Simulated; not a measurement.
**ClH5SiSn: energies of removing a hydrogen from a Python script**

The task is energies of removing a hydrogen, for ClH5SiSn. SMILES: Cl[SiH2][SnH3].

All numbers are computed with an electronic-structure code through its Python package. Level of theory: PBE/def2-SVP.

## (1) Starting point

Bond lengths: Cl1–Si2 2.036 Å, Si2–Sn3 2.487 Å, Si2–H4 1.440 Å, Si2–H5 1.480 Å, Sn3–H6 1.731 Å, Sn3–H7 1.792 Å, Sn3–H8 1.789 Å. Angles: Cl1–Si2–Sn3 108.1°, Cl1–Si2–H4 112.6°, Cl1–Si2–H5 110.6°, Sn3–Si2–H4 108.3°, Sn3–Si2–H5 110.0°, H4–Si2–H5 107.2°, Si2–Sn3–H6 110.7°, Si2–Sn3–H7 110.3°, Si2–Sn3–H8 110.2°, H6–Sn3–H7 109.6°, H6–Sn3–H8 109.8°, H7–Sn3–H8 106.2°.

The script holds or builds the structure itself.

## (2) The script

run_bde.py

```python
"""Cost of removing each kind of hydrogen from ClH5SiSn, fragments frozen."""

import dft


def energy(molecule, charge=0, unpaired=0):
    calc = (
        molecule.calculation()
        .basis(gaussian="def2-SVP")
        .functional("PBE")
    )
    if charge:
        calc = calc.charge(charge)
    if unpaired:
        calc = calc.spin("collinear", total=unpaired)
    report = calc.run().report
    if report["published_state_doubts"]:
        print("  doubts:", report["published_state_doubts"])
    return report["free_energy_ev"]

def without(molecule, index):
    rest = dft.Crystal.molecule()
    for i, site in enumerate(molecule.cartesian_sites):
        if i != index:
            rest = rest.atom(site.symbol, site.position_ang)
    return rest

geometry_ang = [
    ("Cl", (-2.2933, 1.34, -0.2616)),
    ("Si", (-0.6676, 0.3751, -1.0185)),
    ("Sn", (0.7034, -0.4419, 0.8883)),
    ("H", (-1.0251, -0.7562, -1.8349)),
    ("H", (0.1338, 1.2886, -1.8641)),
    ("H", (-0.2149, -1.5179, 1.8866)),
    ("H", (2.1665, -1.2835, 0.2851)),
    ("H", (1.2893, 0.9387, 1.8633)),
]
clh5sisn = dft.Crystal.molecule()
for symbol, xyz in geometry_ang:
    clh5sisn = clh5sisn.atom(symbol, xyz)

whole = energy(clh5sisn, 0)
hydrogen = energy(dft.Crystal.molecule().atom("H", (0, 0, 0)), 0, 1)
print(f"E(molecule) = {whole:.5f} eV, E(H) = {hydrogen:.5f} eV")
for index in [4, 7]:
    radical = energy(without(clh5sisn, index), 0, 1)
    print(f"H{index}: homolysis {23.060548 * (radical + hydrogen - whole):.1f} kcal/mol")
    anion = energy(without(clh5sisn, index), -1)
    print(f"H{index}: loss of a proton {23.060548 * (anion - whole):.1f} kcal/mol")
```

## (3) What the engine is handed

The engine receives this input (first run):

```yaml
crystal:
  periodic: [false, false, false]
  atoms:
    - { symbol: Cl, position_ang: [-2.2933, 1.34, -0.2616] }
    - { symbol: Si, position_ang: [-0.6676, 0.3751, -1.0185] }
    - { symbol: Sn, position_ang: [0.7034, -0.4419, 0.8883] }
    - { symbol: H, position_ang: [-1.0251, -0.7562, -1.8349] }
    - { symbol: H, position_ang: [0.1338, 1.2886, -1.8641] }
    - { symbol: H, position_ang: [-0.2149, -1.5179, 1.8866] }
    - { symbol: H, position_ang: [2.1665, -1.2835, 0.2851] }
    - { symbol: H, position_ang: [1.2893, 0.9387, 1.8633] }
basis:
  gaussian:
    orbitals: def2-SVP
hamiltonian:
  xc: pbe
```

## (4) The run

Command:

```sh
$ python run_bde.py
```

The program printed:

```text
E(molecule) = -26297.37058 eV, E(H) = -13.56840 eV
H4: homolysis 86.0 kcal/mol
H4: loss of a proton 372.1 kcal/mol
H7: homolysis 73.0 kcal/mol
H7: loss of a proton 355.8 kcal/mol
```

Wall time 14 s (1 thread of Arm Neoverse V1, shared host); peak memory 0.2 GiB.

## (5) Inputs of later runs

The engine's inputs for some of the other runs:

Run 3, against run 1:

```diff
@@ -8 +7,0 @@
-    - { symbol: H, position_ang: [0.1338, 1.2886, -1.8641] }
@@ -16,0 +16,3 @@
+magnetization:
+  spin_polarized: true
+  initial_magnetization: 1.0
```

Run 4, against run 1:

```diff
@@ -8 +7,0 @@
-    - { symbol: H, position_ang: [0.1338, 1.2886, -1.8641] }
@@ -16,0 +16 @@
+total_charge: -1.0
```

Run 5, against run 1:

```diff
@@ -11 +10,0 @@
-    - { symbol: H, position_ang: [1.2893, 0.9387, 1.8633] }
@@ -16,0 +16,3 @@
+magnetization:
+  spin_polarized: true
+  initial_magnetization: 1.0
```

## (6) What the script built

Run 6 starts from these 7 atoms:

```xyz
7

Cl   -2.293    1.340   -0.262
Si   -0.668    0.375   -1.018
Sn    0.703   -0.442    0.888
H    -1.025   -0.756   -1.835
H     0.134    1.289   -1.864
H    -0.215   -1.518    1.887
H     2.167   -1.284    0.285
```

## (7) Run by run

The 6 runs, in the order started:

| run | system | unpaired or total moment | energy (eV) | <S²> | SCF cycles | CPU time (s) |
| --- | --- | --- | --- | --- | --- | --- |
| 1 | ClH5SiSn | not set | -26297.3706 | 0.00 | 16 | 2.3 |
| 2 | H | 1 | -13.5684 | 0.75 | 6 | 0.04 |
| 3 | ClH4SiSn | 1 | -26280.0716 | 0.75 | 16 | 3.8 |
| 4 | ClH4SiSn, charge -1 | not set | -26281.2343 | 0.00 | 15 | 2 |
| 5 | ClH4SiSn | 1 | -26280.6386 | 0.75 | 16 | 3.8 |
| 6 | ClH4SiSn, charge -1 | not set | -26281.9403 | 0.00 | 16 | 2 |

Totals carry meaning only in balanced differences at one level of theory.

## (8) Outcome

| quantity | value |
| --- | --- |
| weakest bond to hydrogen among those tried (homolysis) | H7 (counted from 0), 73.0 kcal/mol |
| easiest loss of a proton among those tried | H7, 355.8 kcal/mol |
| runs compared | 6 |

The fragments aren't relaxed and zero-point energy is left out, so these aren't bond dissociation enthalpies. Losing a bare proton in the gas phase costs far more than homolysis, as charges must be parted. All 6 runs converged, in 6 to 16 cycles. Notes:
- The geometry is a force-field or estimated start, not a minimum of this method, and the basis set is short of its limit. All parts are taken at fixed geometry, without zero-point energy.
- def2 sets replace the cores of elements past krypton by effective core potentials.
- The spin-orbit lowering of heavy atoms is left out.
- Anions want diffuse functions, which this basis lacks.
